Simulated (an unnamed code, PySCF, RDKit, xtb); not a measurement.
# Which structure has the formula CH7AlBO+?

Given the formula CH7AlBO+ (charge +1) and nothing else, which arrangement of the atoms is the most stable in the gas at 600 K, and what are its properties?

The funnel: GFN2-xTB relaxations, single points with a density functional, relaxations at r2SCAN-D4/def2-SVP, harmonic vibrations, and a last energy at a higher level. All values are calculated.

7 further runs of the same task are left out: 7 set aside as unsound or not needed.

## Step 1: Possible bonding patterns

All bonding patterns within simple valence rules are listed by program: one Lewis structure each, at most two rings and one unusual centre or charged pair. O–O, O–halogen and N–halogen bonds and N–N–N chains are not drawn. That gives 40 candidates.

c032 C[B]([OH2+])[AlH2]; c048 [OH2+]C[BH][AlH2]; c077 CB[OH+][AlH2]; c095 [CH3][Al+][BH2-][OH2+]; c124 C[BH][AlH][OH2+]; c176 C[OH+][BH][AlH2]; c178 C[B@H-]([OH2+])[AlH+]; c179 [OH2+]B[CH2][AlH2]; c208 C[B+][AlH2-][OH2+]; c245 [BH+][O+](C)[AlH3-]; c303 B[C@H]([OH2+])[AlH2]; c312 C[BH2-][OH+][AlH+]; c318 [OH2+][BH2-][CH2][AlH+]; c327 C[OH+][B+][AlH3-]; c354 BC[OH+][AlH2]; c381 C[OH+][BH2-][AlH+]; c396 [BH2][AlH][OH+]C; c438 [BH+]C[OH+][AlH3-]; c456 [BH3-][OH+][CH2][AlH+]; c498 [BH+][CH2][AlH2-][OH2+]; c536 C[B+][OH+][AlH3-]; c581 [BH2][AlH][CH2][OH2+]; c610 [BH+][OH+][AlH2-][CH3]; c626 B[OH+][CH2][AlH2]; c654 B[OH+][AlH][CH3]; c664 [BH3-][Al+][OH+]C; c669 B[O+](C)[AlH2]; c670 [CH3][AlH2-][B+][OH2+]; c687 [BH2][Al]([CH3])[OH2+]; c693 [BH3-][O+](C)[AlH+]; c694 C[BH2-][Al+][OH2+]; c708 [BH3-][OH+][Al+][CH3]; c747 [BH+][Al@H-]([CH3])[OH2+]; c766 B[CH2][AlH][OH2+]; c780 [BH+][AlH2-][OH+]C; c784 [OH2+]C[B+][AlH3-]; c826 [BH3-][Al+][CH2][OH2+]; c860 [BH+][AlH2-][CH2][OH2+]; c956 [OH2+]C[BH2-][AlH+]; c981 [CH3][AlH][BH][OH2+].

Candidates are built by distance geometry, with a force field where one applies, in up to four conformers (letters a to d). 4 starts with atoms placed at random are added, to find patterns that the rules miss.

## Step 2: Search with GFN2-xTB

All 76 starts are relaxed the same way. One of them, c178a (enumerated, embedded by distance geometry and UFF), in full:

Input file start.xyz:

```xyz
11
c178a
C     -1.651086    -1.552578     0.480457
Al    -2.127541     1.356636    -0.217316
B     -1.360847    -0.113546     1.061228
O     -1.834716     0.007295     2.451580
H     -1.194385    -1.713255    -0.500190
H     -2.765615    -1.709261     0.385189
H     -1.264244    -2.335575     1.136843
H     -0.135697     0.070502     1.077892
H     -1.598160     0.922258     2.790708
H     -2.780011     0.028456     2.399289
H     -2.665902     2.488870    -1.152736
```

Command:

```console
xtb start.xyz --gfn 2 --opt --chrg 1
```

Log, shortened:

```text
* xtb version 6.7.1
[...]
          :  # basis functions                  29          :
[...]
          :  # electrons                        22          :
[...]
          :  Hamiltonian                  GFN2-xTB          :
[...]
          :  net charge                          1          :
          :  unpaired electrons                  0          :
[...]
   *** convergence criteria satisfied after 14 iterations ***
[...]
   *** GEOMETRY OPTIMIZATION CONVERGED AFTER 16 ITERATIONS ***
[...]
   *** convergence criteria satisfied after 3 iterations ***
[...]
         ::                     SUMMARY                     ::
         :::::::::::::::::::::::::::::::::::::::::::::::::::::
         :: total energy             -11.606908904628 Eh    ::
         :: gradient norm              0.000560767344 Eh/a0 ::
         :: HOMO-LUMO gap              2.848391212436 eV    ::
         ::.................................................::
         :: SCC energy               -11.721478943180 Eh    ::
         :: -> isotropic ES            0.133838326277 Eh    ::
         :: -> anisotropic ES         -0.005802188084 Eh    ::
         :: -> anisotropic XC         -0.011367927561 Eh    ::
         :: -> dispersion             -0.004317369438 Eh    ::
         :: repulsion energy           0.114570038552 Eh    ::
         :: add. restraining           0.000000000000 Eh    ::
         :: total charge               1.000000000000 e     ::
         :::::::::::::::::::::::::::::::::::::::::::::::::::::
[...]
        11        2.0000           -0.5326786             -14.4949 (HOMO)
        12                         -0.4280021             -11.6465 (LUMO)
[...]
          | TOTAL ENERGY              -11.606908904628 Eh   |
          | GRADIENT NORM               0.000560767344 Eh/α |
          | HOMO-LUMO GAP               2.848391212436 eV   |
           -------------------------------------------------
[...]
```

## Step 3: Distinct minima at GFN2-xTB

76 of the 76 relaxations converged; 18 ended on a minimum already found. 58 distinct structures remain, the lowest 22 here:

```
label   start                 SMILES after     spin  energy (kcal/mol)           note
c312a   drawn                CB[OH+][AlH2]  singlet                0.0  bonds changed
 c921  random                CB[OH+][AlH2]  singlet                0.0               
c077a   drawn                CB[OH+][AlH2]  singlet                0.0               
c077b   drawn                CB[OH+][AlH2]  singlet                0.1               
c536a   drawn                CB[OH+][AlH2]  singlet                2.4  bonds changed
c654b   drawn             B[OH+][AlH][CH3]  singlet                3.5               
c654a   drawn             B[OH+][AlH][CH3]  singlet                4.7               
c245a   drawn               B[O+](C)[AlH2]  singlet                6.6  bonds changed
 c628  random   [BH][O][AlH][CH3].[H][H] ‡  singlet                6.9  loosely bound
c708a   drawn    [CH3][Al]1[H][BH2][OH]1 ‡  singlet               10.7  bonds changed
c312c   drawn  [CH3][BH]12[H][AlH]1[OH]2 ‡  singlet               16.1  bonds changed
c693a   drawn    [CH3][O]1[BH2][H][AlH]1 ‡  singlet               20.0  bonds changed
c318b   drawn     [OH2][AlH]1[BH2][CH2]1 ‡  singlet               37.6  bonds changed
c438b   drawn                BC[OH+][AlH2]  singlet               37.6  bonds changed
c438a   drawn                BC[OH+][AlH2]  singlet               37.7  bonds changed
c354a   drawn                BC[OH+][AlH2]  singlet               38.8               
c664a   drawn            [BH3-][Al+][OH+]C  singlet               45.0               
c626a   drawn   [CH2]1[BH2]2[AlH2][OH]12 ‡  singlet               46.9  bonds changed
c124b   drawn             C[BH][AlH][OH2+]  singlet               46.9               
c124a   drawn             C[BH][AlH][OH2+]  singlet               47.0               
c179b   drawn           [OH2+]B[CH2][AlH2]  singlet               47.8               
c179c   drawn           [OH2+]B[CH2][AlH2]  singlet               47.8
```

‡ marks the bonded skeleton alone, with all bonds drawn single: no Lewis structure was assigned that passes a check against the bond lengths.

## Step 4: Screening with a density functional

A choice of the minima (the low ones first, few conformers of a pattern, up to a cap) and the lowest that fell apart get a single point at r2SCAN-D4/def2-SVP on the tight-binding geometry, and one at HF/STO-3G for comparison. The lowest singlets are also tried as triplets at the same geometry (label ending in t). Within 25 kcal/mol but not screened, among others: c077a, c077b, c536a. The first, c312a:

Input file input.yaml:

```yaml
basis:
  gaussian: {orbitals: def2-SVP}
crystal:
  periodic: [false, false, false]
  atoms:
    - {symbol: C, position_ang: [-1.658915, -0.536119, -0.113198]}
    - {symbol: Al, position_ang: [0.514931, -1.986299, -1.563098]}
    - {symbol: B, position_ang: [-0.773567, 0.448138, -0.927113]}
    - {symbol: O, position_ang: [0.220769, -0.192085, -1.683174]}
    - {symbol: H, position_ang: [-2.699455, -0.232925, -0.010193]}
    - {symbol: H, position_ang: [-1.634494, -1.557883, -0.538696]}
    - {symbol: H, position_ang: [-1.281341, -0.619820, 0.912762]}
    - {symbol: H, position_ang: [0.773240, -2.588298, -0.194994]}
    - {symbol: H, position_ang: [-0.849768, 1.614806, -0.942188]}
    - {symbol: H, position_ang: [0.755940, 0.399278, -2.234739]}
    - {symbol: H, position_ang: [0.824199, -2.474499, -2.974072]}
scf: {lower_state_search: "off"}
total_charge: 1
hamiltonian: {xc: {name: r2SCAN}, dispersion: d4}
```

Command:

```console
dft run input.yaml --threads 2 --pin off --max-ram 4350MiB --events-out events.jsonl --progress --plain --runs-dir runs
```

Log, shortened:

```text
Warning: RAYON_NUM_THREADS=2 ignored (pool sized by the plan → 2); use --threads N
Functional definition: r2SCAN
  name "r2SCAN"
[...]
1054 factors; their error is unknown
[...]
mean field -10457.53724753 eV, -384.3074054733 hartree, gradient 1.6e-6 eV, S^2 0.000000; 0 other end points of the search recorded, 0 dependent functions left out
reference -10457.53726005 eV, -384.3074059333 hartree; 19, 19 occupied and 76, 76 virtual orbitals, 1054 factors
Total energy: -10457.57583032 eV, -384.3088233646 hartree
Checks for a lower state left out: stability, starts, cluster_reference, orbital_swaps, neighbouring_geometries, increment
```

Run time: 1.6 s. Hardware: 2 threads of Arm Neoverse V1, shared host.

Relative energies in kcal/mol, each column from its lowest structure that stays in one piece:

```
 label                       SMILES     spin  GFN2-xTB  HF/STO-3G  r2SCAN-D4/def2-SVP
 c654a             B[OH+][AlH][CH3]  singlet       4.7        0.0                 0.0
  c921                CB[OH+][AlH2]  singlet       0.0        6.8                 0.8
 c654b             B[OH+][AlH][CH3]  singlet       3.5        2.3                 0.9
 c312a                CB[OH+][AlH2]  singlet       0.0        5.7                 1.1
 c708a    [CH3][Al]1[H][BH2][OH]1 ‡  singlet      10.7       32.1                 5.5
 c312c  [CH3][BH]12[H][AlH]1[OH]2 ‡  singlet      16.1       57.1                12.3
  c628   [BH][O][AlH][CH3].[H][H] ‡  singlet       6.9       39.5                13.9
 c245a               B[O+](C)[AlH2]  singlet       6.6       16.1                24.6
 c693a    [CH3][O]1[BH2][H][AlH]1 ‡  singlet      20.0       43.4                29.0
  c238   [CH3][AlH][B][OH].[H][H] ‡  singlet      61.0       98.8                57.7
 c921t                CB[OH+][AlH2]  triplet         –          –               120.5
c654at             B[OH+][AlH][CH3]  triplet         –          –               123.1
```

‡ marks the bonded skeleton alone, with all bonds drawn single: no Lewis structure was assigned that passes a check against the bond lengths.

Measured from c654a, GFN2-xTB misplaces c245a by 23 kcal/mol against r2SCAN-D4/def2-SVP, so minima dropped on its energies alone could hide the lowest isomer.

## Step 5: A second chance for lost patterns

Some ordinary bonding patterns rearranged or fell apart under GFN2-xTB. Their starts are relaxed at r2SCAN-D4/def2-SVP instead (label ending in r). The first, c766ar:

Input file input.yaml:

```yaml
crystal:
  periodic: [false, false, false]
  atoms:
    - {symbol: C, position_ang: [-1.250370, -1.247789, 0.684529]}
    - {symbol: Al, position_ang: [-1.635921, 0.083442, 2.140423]}
    - {symbol: B, position_ang: [-1.115001, -0.426655, -0.719902]}
    - {symbol: O, position_ang: [-3.199129, 1.035809, 2.063975]}
    - {symbol: H, position_ang: [-0.136692, -0.427781, -1.262002]}
    - {symbol: H, position_ang: [-2.104026, 0.132821, -1.086498]}
    - {symbol: H, position_ang: [-1.977864, -1.992404, 0.653744]}
    - {symbol: H, position_ang: [-0.252433, -1.727614, 0.881550]}
    - {symbol: H, position_ang: [-0.613475, 0.242855, 3.434802]}
    - {symbol: H, position_ang: [-3.891464, 0.345726, 1.978618]}
    - {symbol: H, position_ang: [-3.155809, 1.515955, 1.221874]}
basis:
  gaussian:
    orbitals: def2-SVP
scf:
  lower_state_search: off
total_charge: 1
hamiltonian:
  xc: r2scan
  dispersion: d4
relax:
  f_tol: 0.01
```

Command:

```console
dft run input.yaml --threads 2 --pin off --max-ram 4350MiB --events-out events.jsonl --progress --plain --runs-dir runs
```

Log, shortened:

```text
Warning: RAYON_NUM_THREADS=2 ignored (pool sized by the plan → 2); use --threads N
[...]
[... 2 set-up lines as earlier in the session ...]
[...]
1054 factors; their error is unknown
[...]
mean field -10455.44004165 eV, -384.2303345787 hartree, gradient 4.7e-6 eV, S^2 0.000000; 0 other end points of the search recorded, 0 dependent functions left out
[...]
reference -10455.44005386 eV, -384.2303350274 hartree; 19, 19 occupied and 76, 76 virtual orbitals, 1054 factors
[...]
Atom 7 at    -0.096303    -1.786127     0.720174 Å, force    -0.001924    -0.001138    -0.001714 eV/Å
Atom 8 at    -1.172765     0.037051     3.721482 Å, force    -0.000036     0.000107     0.001643 eV/Å
Atom 9 at    -3.471122     1.451124     2.137876 Å, force     0.001250    -0.001461    -0.004297 eV/Å
Atom 10 at    -3.140165     0.791211     0.700326 Å, force     0.003934     0.002974     0.007646 eV/Å
Dipole moment:    -0.533583     0.381989     0.438094 e Å
Checks for a lower state left out: stability, starts, cluster_reference, orbital_swaps, neighbouring_geometries, increment
```

It took 38 s on 2 threads of Arm Neoverse V1, shared host.

Energies at r2SCAN-D4/def2-SVP after that relaxation, from the lowest structure of the screen (which was not relaxed at this level):

```
 label             SMILES     spin  energy (kcal/mol)
c766ar  B[CH2][AlH][OH2+]  singlet               18.5
```

## Step 6: Relaxing the best candidates

6 candidates are relaxed at r2SCAN-D4/def2-SVP (chosen among the lowest in one piece). The first, c654a:

Input file input.yaml:

```yaml
crystal:
  periodic: [false, false, false]
  atoms:
    - {symbol: C, position_ang: [-0.376567, 1.945811, 0.438932]}
    - {symbol: Al, position_ang: [-1.460049, 0.524949, 1.229923]}
    - {symbol: B, position_ang: [-2.099713, -2.181403, 0.239119]}
    - {symbol: O, position_ang: [-1.481302, -0.959602, 0.076025]}
    - {symbol: H, position_ang: [-2.004441, -2.988690, -0.600089]}
    - {symbol: H, position_ang: [-2.695420, -2.332204, 1.235015]}
    - {symbol: H, position_ang: [-0.996600, -0.870821, -0.758811]}
    - {symbol: H, position_ang: [-2.331722, 0.006332, 2.361015]}
    - {symbol: H, position_ang: [-0.835736, 2.369757, -0.465582]}
    - {symbol: H, position_ang: [-0.239175, 2.776563, 1.140238]}
    - {symbol: H, position_ang: [0.627441, 1.598631, 0.153565]}
basis:
  gaussian: {orbitals: def2-SVP}
total_charge: 1
hamiltonian: {xc: {name: r2SCAN}, dispersion: d4}
scf: {lower_state_search: off}
relax: {f_tol: 0.003}
```

Command:

```console
dft run input.yaml --threads 2 --pin off --max-ram 4350MiB --events-out events.jsonl --progress --plain --runs-dir runs
```

Log, shortened:

```text
Warning: RAYON_NUM_THREADS=2 ignored (pool sized by the plan → 2); use --threads N
[...]
[... 2 set-up lines as earlier in the session ...]
[...]
1054 factors; their error is unknown
[...]
mean field -10457.58652393 eV, -384.3092163478 hartree, gradient 1.6e-6 eV, S^2 0.000000; 0 other end points of the search recorded, 0 dependent functions left out
[...]
reference -10457.58653611 eV, -384.3092167952 hartree; 19, 19 occupied and 76, 76 virtual orbitals, 1054 factors
[...]
Atom 7 at    -2.275923     0.092161     2.488544 Å, force     0.000151    -0.000035    -0.000261 eV/Å
Atom 8 at    -0.816056     2.267369    -0.512752 Å, force    -0.000010    -0.000347     0.000195 eV/Å
Atom 9 at    -0.326318     2.812644     1.102059 Å, force    -0.000100     0.000001     0.000366 eV/Å
Atom 10 at     0.649407     1.605910     0.243594 Å, force     0.000693    -0.000346    -0.000015 eV/Å
Dipole moment:     0.045766    -0.218104    -0.275734 e Å
Checks for a lower state left out: stability, starts, cluster_reference, orbital_swaps, neighbouring_geometries, increment
```

Wall time 34 s (2 threads of Arm Neoverse V1, shared host).

Energy change by step (eV): 0.0000, -0.0984, -0.1166, -0.1164, -0.1170, -0.1172, -0.1172, -0.1173, -0.1173, -0.1173, -0.1173, -0.1173, -0.1173, -0.1173, -0.1174, -0.1174, -0.1174, -0.1174.

After the run. Bond lengths: C1–Al2 1.912 Å, Al2–O4 1.934 Å, B3–O4 1.421 Å, B3–H5 1.194 Å, B3–H6 1.194 Å, O4–H7 0.977 Å, Al2–H8 1.559 Å, C1–H9 1.104 Å, C1–H10 1.103 Å, C1–H11 1.104 Å. Some angles: C1–Al2–O4 107.8°, Al2–O4–B3 128.5°, C1–Al2–H8 147.4°, O4–Al2–H8 104.8°, Al2–C1–H9 112.3°, Al2–C1–H10 110.9°, Al2–C1–H11 112.3°, Al2–O4–H7 117.8°, B3–O4–H7 113.7°, O4–B3–H5 116.4°.

(Continued in part 2 of 3.)
